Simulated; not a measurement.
# C6H5NO3: geometry at several levels, part 3 of 3

Wanted for C6H5NO3: geometry at several levels.

Gaussian bases. The steps go on from the part before.

## 5. Relaxation, LDA/def2-SVP

input.yaml reads:

```yaml
crystal:
  periodic: [false, false, false]
  atoms:
    - { symbol: O, position_ang: [2.33017509, 0.43564832, -0.2298354] }
    - { symbol: "N", position_ang: [1.54573903, -0.55162899, -0.23215033] }
    - { symbol: O, position_ang: [1.9327219, -1.7027654, -0.38558024] }
    - { symbol: C, position_ang: [0.13216323, -0.28530518, -0.04326385] }
    - { symbol: C, position_ang: [-0.75993107, -1.37679493, -0.04337302] }
    - { symbol: C, position_ang: [-2.12186175, -1.15705985, 0.13521022] }
    - { symbol: C, position_ang: [-2.59345024, 0.1641715, 0.31505201] }
    - { symbol: C, position_ang: [-1.71918824, 1.24842953, 0.31654367] }
    - { symbol: C, position_ang: [-0.32674034, 1.05737287, 0.13709183] }
    - { symbol: O, position_ang: [0.48285196, 2.111692, 0.14318536] }
    - { symbol: H, position_ang: [-0.33889876, -2.38089402, -0.18729941] }
    - { symbol: H, position_ang: [-2.82286735, -2.0036484, 0.13614709] }
    - { symbol: H, position_ang: [-3.67021872, 0.3435968, 0.45680085] }
    - { symbol: H, position_ang: [-2.07495051, 2.2792999, 0.45546315] }
    - { symbol: H, position_ang: [1.40645578, 1.72047585, -0.00102192] }
basis:
  gaussian: { orbitals: def2-SVP }
hamiltonian:
  xc: lda
relax:
  f_tol: 0.004
  max_steps: 150
```

Run with:

```console
> dft run input.yaml --threads 4 --pin off --max-ram 10240MiB --backend cpu --events-out ev --progress --plain --runs-dir out
```

What it wrote:

```text
Warning: RAYON_NUM_THREADS=4 ignored (pool sized by the plan → 4); use --threads N
The last accepted step is kept in <dir> (removed where the run ends without a failure and the disk answers)
Engine: dft, x86_64-unknown-linux-gnu
Functional definition: SPW92
  exchange = slater_x
  correlation = pw_c
1839 factors; their error is unknown
mean field evaluation 1: about -13796.2027 eV, gradient 7.9e1 eV
mean field evaluation 2: about -13737.2112 eV, gradient 1.7e2 eV
mean field evaluation 4: about -13809.5082 eV, gradient 1.7e1 eV
mean field evaluation 8: about -13810.0767 eV, gradient 1.1e0 eV
mean field evaluation 16: about -13809.9610 eV, gradient 2.1e-2 eV
mean field -13809.96101478 eV, -507.5067065653 hartree, gradient 3.5e-5 eV, S^2 0.000000; 0 other end points of the search recorded, 0 dependent functions left out
the calculation of the forces begins
reference -13809.96104266 eV, -507.5067075898 hartree; 36, 36 occupied and 129, 129 virtual orbitals, 1839 factors
relax step   1: F+E_penalty+E_count = -13809.96101478 eV  Δ(F+E_penalty+E_count) = +0.000e0 eV  max|allowed force component| = 9.503e-1 eV/Å  Δτ_max = 0.0000 Å  (37 SCF iters, accepted)
these checks for a lower state are left out or cut short: starts, cluster_reference, orbital_swaps, neighbouring_geometries, increment
1839 factors; their error is unknown
mean field evaluation 32: about -13810.0089 eV, gradient 2.1e-5 eV
mean field -13810.00894570 eV, -507.5084679944 hartree, gradient 2.1e-5 eV, S^2 0.000000; 0 other end points of the search recorded, 0 dependent functions left out
the calculation of the forces begins
reference -13810.00897344 eV, -507.5084690138 hartree; 36, 36 occupied and 129, 129 virtual orbitals, 1839 factors
relax step   2: F+E_penalty+E_count = -13810.00894570 eV  Δ(F+E_penalty+E_count) = -4.793e-2 eV  max|allowed force component| = 3.056e-1 eV/Å  Δτ_max = 0.0283 Å  (36 SCF iters, accepted)
these checks for a lower state are left out or cut short: starts, cluster_reference, orbital_swaps, neighbouring_geometries, increment
1839 factors; their error is unknown
mean field -13810.01763268 eV, -507.5087872347 hartree, gradient 2.0e-5 eV, S^2 0.000000; 0 other end points of the search recorded, 0 dependent functions left out
the calculation of the forces begins
reference -13810.01766034 eV, -507.5087882514 hartree; 36, 36 occupied and 129, 129 virtual orbitals, 1839 factors
relax step   3: F+E_penalty+E_count = -13810.01763268 eV  Δ(F+E_penalty+E_count) = -8.687e-3 eV  max|allowed force component| = 1.568e-1 eV/Å  Δτ_max = 0.0205 Å  (36 SCF iters, accepted)
these checks for a lower state are left out or cut short: starts, cluster_reference, orbital_swaps, neighbouring_geometries, increment
1839 factors; their error is unknown
mean field -13810.01951072 eV, -507.5088562517 hartree, gradient 2.0e-5 eV, S^2 0.000000; 0 other end points of the search recorded, 0 dependent functions left out
the calculation of the forces begins
reference -13810.01953837 eV, -507.5088572678 hartree; 36, 36 occupied and 129, 129 virtual orbitals, 1839 factors
relax step   4: F+E_penalty+E_count = -13810.01951072 eV  Δ(F+E_penalty+E_count) = -1.878e-3 eV  max|allowed force component| = 1.364e-1 eV/Å  Δτ_max = 0.0148 Å  (36 SCF iters, accepted)
these checks for a lower state are left out or cut short: starts, cluster_reference, orbital_swaps, neighbouring_geometries, increment
1839 factors; their error is unknown
mean field -13810.02035820 eV, -507.5088873958 hartree, gradient 2.0e-5 eV, S^2 0.000000; 0 other end points of the search recorded, 0 dependent functions left out
the calculation of the forces begins
reference -13810.02038585 eV, -507.5088884118 hartree; 36, 36 occupied and 129, 129 virtual orbitals, 1839 factors
relax step   5: F+E_penalty+E_count = -13810.02035820 eV  Δ(F+E_penalty+E_count) = -8.475e-4 eV  max|allowed force component| = 2.969e-2 eV/Å  Δτ_max = 0.0146 Å  (36 SCF iters, accepted)
these checks for a lower state are left out or cut short: starts, cluster_reference, orbital_swaps, neighbouring_geometries, increment
1839 factors; their error is unknown
mean field -13810.02039024 eV, -507.5088885733 hartree, gradient 2.0e-5 eV, S^2 0.000000; 0 other end points of the search recorded, 0 dependent functions left out
the calculation of the forces begins
reference -13810.02041789 eV, -507.5088895892 hartree; 36, 36 occupied and 129, 129 virtual orbitals, 1839 factors
relax step   6: F+E_penalty+E_count = -13810.02039024 eV  Δ(F+E_penalty+E_count) = -3.204e-5 eV  max|allowed force component| = 2.051e-2 eV/Å  Δτ_max = 0.0024 Å  (38 SCF iters, accepted)
these checks for a lower state are left out or cut short: starts, cluster_reference, orbital_swaps, neighbouring_geometries, increment
1839 factors; their error is unknown
mean field evaluation 64: about -13810.0204 eV, gradient 2.9e-4 eV
mean field -13810.02040673 eV, -507.5088891792 hartree, gradient 2.0e-5 eV, S^2 0.000000; 0 other end points of the search recorded, 0 dependent functions left out
the calculation of the forces begins
reference -13810.02043437 eV, -507.5088901951 hartree; 36, 36 occupied and 129, 129 virtual orbitals, 1839 factors
relax step   7: F+E_penalty+E_count = -13810.02040673 eV  Δ(F+E_penalty+E_count) = -1.649e-5 eV  max|allowed force component| = 2.516e-3 eV/Å  Δτ_max = 0.0010 Å  (38 SCF iters, accepted)
1839 factors; their error is unknown
mean field evaluation 96: about -13810.0204 eV, gradient 8.5e-4 eV
mean field -13810.02040673 eV, -507.5088891792 hartree, gradient 2.0e-5 eV, S^2 0.000000; 1 other end points of the search recorded, 0 dependent functions left out
the calculation of the forces begins
reference -13810.02043437 eV, -507.5088901951 hartree; 36, 36 occupied and 129, 129 virtual orbitals, 1839 factors
Total energy: -13810.02043437 eV, -507.5088901951 hartree
Atom 0 at     2.284898     0.452667    -0.222703 Å, force     0.000197    -0.001333    -0.000152 eV/Å
Atom 1 at     1.514562    -0.534917    -0.227004 Å, force    -0.000253     0.000847     0.000226 eV/Å
Atom 2 at     1.909435    -1.669686    -0.380183 Å, force     0.001585     0.000854    -0.000169 eV/Å
Atom 3 at     0.123694    -0.279384    -0.041718 Å, force    -0.001267     0.000741     0.000397 eV/Å
Atom 4 at    -0.756084    -1.366655    -0.042797 Å, force    -0.001031     0.000160     0.000015 eV/Å
Atom 5 at    -2.108277    -1.150332     0.134297 Å, force     0.000222    -0.000506     0.000244 eV/Å
Atom 6 at    -2.576407     0.163429     0.313005 Å, force    -0.000088     0.000219    -0.000229 eV/Å
Atom 7 at    -1.711603     1.242642     0.315031 Å, force     0.001014     0.000223     0.000195 eV/Å
Atom 8 at    -0.327651     1.056871     0.137151 Å, force    -0.002034    -0.000591    -0.000276 eV/Å
Atom 9 at     0.486752     2.081851     0.139877 Å, force     0.002516    -0.000815    -0.000205 eV/Å
Atom 10 at    -0.317714    -2.367897    -0.188395 Å, force     0.000084    -0.000115    -0.000063 eV/Å
Atom 11 at    -2.811829    -1.998474     0.135464 Å, force    -0.000294    -0.000324    -0.000017 eV/Å
Atom 12 at    -3.656454     0.341583     0.455010 Å, force     0.000144    -0.000058    -0.000064 eV/Å
Atom 13 at    -2.066932     2.277107     0.454178 Å, force     0.000014    -0.000187    -0.000013 eV/Å
Atom 14 at     1.415611     1.653786    -0.008242 Å, force    -0.000807     0.000886     0.000109 eV/Å
Dipole moment:    -0.650189    -0.033641     0.072131 e Å
```

Wall time 27 s (4 threads of Intel Xeon at 2.50GHz (Skylake/Cascade Lake), shared host); peak memory 0.25 GiB.

Step by step:

| step | energy from step 1 (eV) | largest force component (eV/Å) |
| --- | --- | --- |
| 1 | 0.0000 | 0.9503 |
| 2 | -0.0479 | 0.3056 |
| 3 | -0.0566 | 0.1568 |
| 4 | -0.0585 | 0.1364 |
| 5 | -0.0593 | 0.0297 |
| 6 | -0.0594 | 0.0205 |
| 7 | -0.0594 | 0.0025 |

Step 1 is the start.

Before: Bond lengths (14 of 15 bonds, heavy atoms first): O1–N2 1.261 Å, N2–O3 1.224 Å, N2–C4 1.451 Å, C4–C5 1.410 Å, C5–C6 1.391 Å, C6–C7 1.414 Å, C7–C8 1.393 Å, C4–C9 1.430 Å, C8–C9 1.417 Å, C9–O10 1.329 Å, C5–H11 1.098 Å, C6–H12 1.099 Å, C7–H13 1.101 Å, C8–H14 1.099 Å. Angles (14 of 22 angles, heavy atoms first): O1–N2–O3 122.7°, O1–N2–C4 117.5°, O3–N2–C4 119.8°, N2–C4–C5 118.3°, N2–C4–C9 120.1°, C5–C4–C9 121.6°, C4–C5–C6 119.8°, C5–C6–C7 119.4°, C6–C7–C8 121.2°, C7–C8–C9 120.8°, C4–C9–C8 117.2°, C4–C9–O10 123.3°, C8–C9–O10 119.4°, C4–C5–H11 117.7°.

After: Bond lengths (14 of 15 bonds, heavy atoms first): O1–N2 1.253 Å, N2–O3 1.211 Å, N2–C4 1.426 Å, C4–C5 1.399 Å, C5–C6 1.381 Å, C6–C7 1.406 Å, C7–C8 1.383 Å, C4–C9 1.422 Å, C8–C9 1.408 Å, C9–O10 1.309 Å, C5–H11 1.103 Å, C6–H12 1.102 Å, C7–H13 1.104 Å, C8–H14 1.103 Å. Angles (14 of 22 angles, heavy atoms first): O1–N2–O3 122.6°, O1–N2–C4 117.3°, O3–N2–C4 120.1°, N2–C4–C5 118.3°, N2–C4–C9 119.6°, C5–C4–C9 122.1°, C4–C5–C6 119.6°, C5–C6–C7 119.3°, C6–C7–C8 121.4°, C7–C8–C9 120.8°, C4–C9–C8 116.9°, C4–C9–O10 122.6°, C8–C9–O10 120.5°, C4–C5–H11 117.1°.

## 6. Relaxation, PBE-D4/def2-SVP

Edit input.yaml of step 5 so:

```diff
@@ -21,3 +21,4 @@
 hamiltonian:
-  xc: lda
+  xc: pbe
+  dispersion: d4
 relax:
```

Run with:

```console
> dft run input.yaml --threads 4 --pin off --max-ram 10240MiB --backend cpu --events-out ev --progress --plain --runs-dir out
```

What it wrote, cut to the lines that bear on the results:

```text
Warning: RAYON_NUM_THREADS=4 ignored (pool sized by the plan → 4); use --threads N
[...]
Functional definition: PBE
[...]
1839 factors; their error is unknown
[...]
mean field -13906.60533151 eV, -511.0583196972 hartree, gradient 2.6e-5 eV, S^2 0.000000; 0 other end points of the search recorded, 0 dependent functions left out
[...]
reference -13906.60536127 eV, -511.0583207911 hartree; 36, 36 occupied and 129, 129 virtual orbitals, 1839 factors
[...]
Atom 10 at    -0.338831    -2.380869    -0.187248 Å, force     0.000067     0.000436     0.000017 eV/Å
Atom 11 at    -2.822850    -2.003653     0.136148 Å, force    -0.000037     0.000228     0.000017 eV/Å
Atom 12 at    -3.670230     0.343588     0.456789 Å, force     0.000088    -0.000106     0.000013 eV/Å
Atom 13 at    -2.074929     2.279298     0.455426 Å, force     0.000276    -0.000199    -0.000048 eV/Å
Atom 14 at     1.406450     1.720494    -0.000998 Å, force     0.000035     0.000234     0.000038 eV/Å
Dipole moment:    -0.659022    -0.011596     0.075199 e Å
```

Run time: 30 s. Hardware: 4 threads of Intel Xeon at 2.50GHz (Skylake/Cascade Lake), shared host; peak memory 0.26 GiB.

Step by step:

```csv
step,E - E(step 1) (eV),largest force component (eV/Å)
1,0.0000,0.0048
2,0.0000,0.0025
```

Step 1 is the start.

Before: Bond lengths (14 of 15 bonds, heavy atoms first): O1–N2 1.261 Å, N2–O3 1.224 Å, N2–C4 1.451 Å, C4–C5 1.410 Å, C5–C6 1.391 Å, C6–C7 1.414 Å, C7–C8 1.393 Å, C4–C9 1.430 Å, C8–C9 1.417 Å, C9–O10 1.329 Å, C5–H11 1.098 Å, C6–H12 1.099 Å, C7–H13 1.101 Å, C8–H14 1.099 Å. Angles (14 of 22 angles, heavy atoms first): O1–N2–O3 122.7°, O1–N2–C4 117.5°, O3–N2–C4 119.8°, N2–C4–C5 118.3°, N2–C4–C9 120.1°, C5–C4–C9 121.6°, C4–C5–C6 119.8°, C5–C6–C7 119.4°, C6–C7–C8 121.2°, C7–C8–C9 120.8°, C4–C9–C8 117.2°, C4–C9–O10 123.3°, C8–C9–O10 119.4°, C4–C5–H11 117.7°.

After: Bond lengths (14 of 15 bonds, heavy atoms first): O1–N2 1.261 Å, N2–O3 1.224 Å, N2–C4 1.451 Å, C4–C5 1.410 Å, C5–C6 1.391 Å, C6–C7 1.414 Å, C7–C8 1.393 Å, C4–C9 1.430 Å, C8–C9 1.417 Å, C9–O10 1.329 Å, C5–H11 1.098 Å, C6–H12 1.099 Å, C7–H13 1.101 Å, C8–H14 1.099 Å. Angles (14 of 22 angles, heavy atoms first): O1–N2–O3 122.7°, O1–N2–C4 117.5°, O3–N2–C4 119.8°, N2–C4–C5 118.3°, N2–C4–C9 120.1°, C5–C4–C9 121.6°, C4–C5–C6 119.8°, C5–C6–C7 119.4°, C6–C7–C8 121.2°, C7–C8–C9 120.8°, C4–C9–C8 117.2°, C4–C9–O10 123.4°, C8–C9–O10 119.4°, C4–C5–H11 117.7°.

## 7. The levels compared

```csv
level,O1–N2 (Å),N2–O3 (Å),N2–C4 (Å),rotational constants (MHz),dipole (D),CPU time
HF/STO-3G,1.3083,1.2641,1.4919,"2370, 1249, 817.93",2.92,75 s
HF/6-31G*,1.2080,1.1883,1.4444,"2404.1, 1299.7, 843.63",3.98,3.2 min
LDA/def2-SVP,1.2525,1.2112,1.4262,"2414.4, 1293.7, 842.35",3.15,89 s
PBE-D4/def2-SVP,1.2610,1.2241,1.4508,"2364.5, 1264.4, 823.86",3.19,62 s
```

Constants are for the commonest isotopes at the equilibrium geometry; times are CPU times of the relaxations.

## 8. Summary of results

The summary covers parts 1 to 3.

```
                quantity    value
O1–N2 at PBE-D4/def2-SVP  1.261 Å
N2–O3 at PBE-D4/def2-SVP  1.224 Å
N2–C4 at PBE-D4/def2-SVP  1.451 Å
```

What this shows: The O1–N2 distance spreads over 0.100 Å, from HF/6-31G* (shortest) to HF/STO-3G.
